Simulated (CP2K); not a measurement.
# PM6 run of C2H3ClSi (SMILES C#C[SiH2]Cl)

What is the energy difference between two shapes of C2H3ClSi at PM6? 

Program for the calculation: CP2K 2026.2.

3 further runs of the same task are left out: 2 that didn't finish, 1 set aside as unsound or not needed.

## 1. The molecule

C2H3ClSi: 7 atoms, total charge 0, spin state singlet. As SMILES, `C#C[SiH2]Cl`. Geometry: relaxed at GFN2-xTB.

Bond lengths: C1–C2 1.202 Å, C2–Si3 1.849 Å, Si3–Cl4 2.023 Å, C1–H5 1.052 Å, Si3–H6 1.461 Å, Si3–H7 1.460 Å. Angles: C1–C2–Si3 179.0°, C2–Si3–Cl4 108.1°, C2–C1–H5 179.9°, C2–Si3–H6 109.1°, C2–Si3–H7 108.9°, Cl4–Si3–H6 108.8°, Cl4–Si3–H7 108.8°, H6–Si3–H7 113.0°.

## 2. Energy and forces at PM6

qs.inp reads:

```
&GLOBAL
  PROJECT_NAME qs
  RUN_TYPE ENERGY_FORCE
  PRINT_LEVEL MEDIUM
&END GLOBAL
&FORCE_EVAL
  METHOD Quickstep
  &DFT
    CHARGE 0
    MULTIPLICITY 1
    &QS
      METHOD PM6
      EPS_DEFAULT 1.0E-10
      &SE
        &COULOMB
          CUTOFF [angstrom] 50
          RC_RANGE [angstrom] 0
        &END COULOMB
        &EXCHANGE
          CUTOFF [angstrom] 50
          RC_RANGE [angstrom] 0
        &END EXCHANGE
      &END SE
    &END QS
    &POISSON
      PERIODIC NONE
      POISSON_SOLVER ANALYTIC
    &END POISSON
    &SCF
      SCF_GUESS ATOMIC
      EPS_SCF 1.0E-07
      MAX_SCF 150
      ADDED_MOS 4
      &DIAGONALIZATION
        ALGORITHM STANDARD
      &END DIAGONALIZATION
      &MIXING
        METHOD DIRECT_P_MIXING
        ALPHA 0.4
      &END MIXING
    &END SCF
    &PRINT
      &MOMENTS
        PERIODIC F
        REFERENCE COM
        MAX_MOMENT 1
      &END MOMENTS
      &MO ON
        ENERGIES T
        OCCUPATION_NUMBERS T
        NDIGITS 6
        &EACH
          QS_SCF 0
        &END EACH
        ADD_LAST NUMERIC
      &END MO
      &HIRSHFELD OFF
      &END HIRSHFELD
    &END PRINT
  &END DFT
  &SUBSYS
    &CELL
      ABC [angstrom] 18.7 18.4 20.6
      PERIODIC NONE
    &END CELL
    &COORD
      C     -0.503110     0.507680    -1.859460
      C     -0.150860     0.243340    -0.740690
      Si     0.380310    -0.193610     0.975160
      Cl    -1.027690    -1.401230     1.781940
      H     -0.810210     0.740790    -2.838420
      H      0.467860     1.026200     1.773670
      H      1.643700    -0.923160     0.907800
    &END COORD
    &TOPOLOGY
      &CENTER_COORDINATES
      &END CENTER_COORDINATES
    &END TOPOLOGY
  &END SUBSYS
  &PRINT
    &FORCES ON
    &END FORCES
  &END PRINT
&END FORCE_EVAL
```

Run with:

```console
$ OMP_NUM_THREADS=1 cp2k.psmp qs.inp > qs.out
```

Log:

```text
CP2K| version string:                                       CP2K version 2026.2
[...]
 GLOBAL| Method name                                                        CP2K
[...]
 GLOBAL| Run type                                                   ENERGY_FORCE
[...]
                             - Atoms:                                          7
[...]
                             - Spherical basis functions:                     29
[...]
 Number of electrons:                                                         22
[...]
     1 P_Mix/Diag. 0.40E+00    0.0     0.88957337       -18.0512761288 -1.81E+01
[...]
    22 DIIS/Diag.  0.43E-07    0.0     0.00000005       -22.5336924591  1.78E-14
  *** SCF run converged in    22 steps ***
  Core-core repulsion energy [eV]:                            968.54674656277280
  Core Hamiltonian energy [eV]:                              -962.77608510692062
  Two-electron integral energy [eV]:                        -1237.88723333003645
  Electronic energy [eV]:                                   -1581.71970177193884
  Total energy [eV]:                                         -613.17295520916605
  Atomic reference energy [eV]:                               613.03808918130119
  Heat of formation [kcal/mol]:                                -3.11008473288862
[...]
 SE_DIPOLE| Moment [Debye]         -0.72600870      -0.76332944       0.77809447
 SE_DIPOLE| Derivative [a.u.]       0.00000000       0.00000000       0.00000000
 ENERGY| Total FORCE_EVAL ( QS ) energy [hartree]            -22.533692459063566
 FORCES| Atomic forces [hartree/bohr]
 FORCES|   Atom     x               y               z               |f|
 FORCES|      1 -6.59351810E-03  5.30139363E-03 -2.13089690E-02   2.29270891E-02
 FORCES|      2  1.10613597E-02 -8.47563799E-03  3.38004109E-02   3.65603323E-02
 FORCES|      3 -1.51126411E-03  1.16615842E-02 -2.79546604E-02   3.03272073E-02
 FORCES|      4 -7.95919991E-03 -7.35814537E-03  5.76715916E-03   1.22780817E-02
 FORCES|      5  2.23336651E-03 -1.68347864E-03  7.26397394E-03   7.78378723E-03
 FORCES|      6  1.26607908E-03  4.48896273E-04  1.27046295E-03   1.84892948E-03
 FORCES|      7  1.50317679E-03  1.05387895E-04  1.16162242E-03   1.90263336E-03
 FORCES| Sum    -1.11022302E-16  3.74700271E-16 -3.05311332E-16
 FORCES| Total atomic force                                       4.95924645E-16
[...]
```

Wall time 0.46 s (1 thread of Arm Neoverse N1, shared host); peak memory 0.14 GiB.

## 3. The distorted shape

qs.inp reads:

```
&GLOBAL
 PROJECT_NAME qs
 RUN_TYPE ENERGY_FORCE
 PRINT_LEVEL MEDIUM
&END GLOBAL

&FORCE_EVAL
 METHOD QS
 &DFT
  &QS
   METHOD PM6
   EPS_DEFAULT 1.0E-10
   &SE
    &COULOMB
     CUTOFF [angstrom] 50
     RC_RANGE [angstrom] 0
    &END COULOMB
    &EXCHANGE
     CUTOFF [angstrom] 50
     RC_RANGE [angstrom] 0
    &END EXCHANGE
   &END SE
  &END QS
  &POISSON
   PERIODIC NONE
   POISSON_SOLVER ANALYTIC
  &END POISSON
  &SCF
   SCF_GUESS ATOMIC
   EPS_SCF 1.0E-07
   MAX_SCF 150
   ADDED_MOS 4
   &DIAGONALIZATION
    ALGORITHM STANDARD
   &END DIAGONALIZATION
   &MIXING
    METHOD DIRECT_P_MIXING
    ALPHA 0.4
   &END MIXING
  &END SCF
  &PRINT
   &MOMENTS
    PERIODIC F
    REFERENCE COM
    MAX_MOMENT 1
   &END MOMENTS
   &MO ON
    ENERGIES T
    OCCUPATION_NUMBERS T
    NDIGITS 6
    &EACH
     QS_SCF 0
    &END EACH
    ADD_LAST NUMERIC
   &END MO
   &HIRSHFELD OFF
   &END HIRSHFELD
  &END PRINT
 &END DFT
 &SUBSYS
  &CELL
   ABC 18.5 18.4 20.7
   PERIODIC NONE
  &END CELL
  &COORD
   C     -0.412613     0.523668    -1.894450
   C     -0.171512     0.245249    -0.750118
   Si     0.174681    -0.257320     0.973689
   Cl    -0.990120    -1.432382     1.847871
   H     -0.754054     0.779402    -2.869062
   H      0.382978     0.963425     1.662926
   H      1.536654    -0.853366     0.956966
  &END COORD
  &TOPOLOGY
   &CENTER_COORDINATES
   &END CENTER_COORDINATES
  &END TOPOLOGY
 &END SUBSYS
 &PRINT
  &FORCES ON
  &END FORCES
 &END PRINT
&END FORCE_EVAL
```

Run with:

```console
$ OMP_NUM_THREADS=1 cp2k.psmp qs.inp > qs.out
```

Log:

```text
CP2K| version string:                                       CP2K version 2026.2
[...]
 GLOBAL| Method name                                                        CP2K
[...]
 GLOBAL| Run type                                                   ENERGY_FORCE
[...]
                             - Atoms:                                          7
[...]
                             - Spherical basis functions:                     29
[...]
 Number of electrons:                                                         22
[...]
     1 P_Mix/Diag. 0.40E+00    0.0     0.87638911       -17.9774358058 -1.80E+01
[...]
    17 DIIS/Diag.  0.46E-07    0.0     0.00000007       -22.5175515214 -1.16E-12
  *** SCF run converged in    17 steps ***
  Core-core repulsion energy [eV]:                            975.96470042922226
  Core Hamiltonian energy [eV]:                              -960.93353052811847
  Two-electron integral energy [eV]:                        -1255.52981571981672
  Electronic energy [eV]:                                   -1588.69843838802694
  Total energy [eV]:                                         -612.73373795880468
  Atomic reference energy [eV]:                               613.03808918130119
  Heat of formation [kcal/mol]:                                 7.01850648015225
[...]
 SE_DIPOLE| Moment [Debye]          0.77703193       0.15540243       0.47281436
 SE_DIPOLE| Derivative [a.u.]       0.00000000       0.00000000       0.00000000
 ENERGY| Total FORCE_EVAL ( QS ) energy [hartree]            -22.517551521407626
 FORCES| Atomic forces [hartree/bohr]
 FORCES|   Atom     x               y               z               |f|
 FORCES|      1 -1.66003627E-02  8.28136600E-03 -2.63969057E-02   3.22637520E-02
 FORCES|      2  1.73621668E-03 -1.44014872E-02  2.82467663E-02   3.17536941E-02
 FORCES|      3  6.76616650E-02  4.50454938E-02 -5.69031571E-02   9.92228135E-02
 FORCES|      4 -5.00299689E-02 -4.63879971E-02  3.35869579E-02   7.60455640E-02
 FORCES|      5  1.02033630E-02 -2.67680386E-03  1.05370790E-02   1.49098601E-02
 FORCES|      6 -5.17519105E-03  1.28695394E-02  1.16692818E-02   1.81267698E-02
 FORCES|      7 -7.79572210E-03 -2.73011099E-03 -7.40022208E-04   8.29303455E-03
 FORCES| Sum     2.22044605E-16 -3.74700271E-16 -1.11022302E-16
 FORCES| Total atomic force                                       4.49477531E-16
[...]
```

Run time: 0.46 s. Hardware: 1 thread of Arm Neoverse N1, shared host; peak memory 0.14 GiB.

## 4. Results

At PM6:

| quantity | value |
| --- | --- |
| first shape: total energy | -22.53369 Eh |
| first shape: dipole moment | 1.31 D |
| first shape: HOMO energy | -10.86 eV |
| first shape: LUMO energy | -0.69 eV |
| first shape: HOMO–LUMO gap | 10.16 eV |
| first shape: heat of formation at this unrelaxed shape | -3.1 kcal/mol |
| first shape: largest force on an atom | 1.880 eV/Å |
| distorted shape: total energy | -22.51755 Eh |
| distorted shape: dipole moment | 0.92 D |
| distorted shape: HOMO energy | -10.57 eV |
| distorted shape: LUMO energy | -0.87 eV |
| distorted shape: HOMO–LUMO gap | 9.70 eV |
| distorted shape: heat of formation at this unrelaxed shape | 7.0 kcal/mol |
| distorted shape: largest force on an atom | 5.102 eV/Å |
| energy change with the atoms displaced | 0.439 eV |

**Reading.** With the atoms displaced the energy rises by 0.44 eV (42.4 kJ/mol). The first shape isn't relaxed at this level, so the change isn't measured from a minimum. The largest force (first shape) is 1.88 eV/Å: the shape isn't a stationary point for this species at this level.
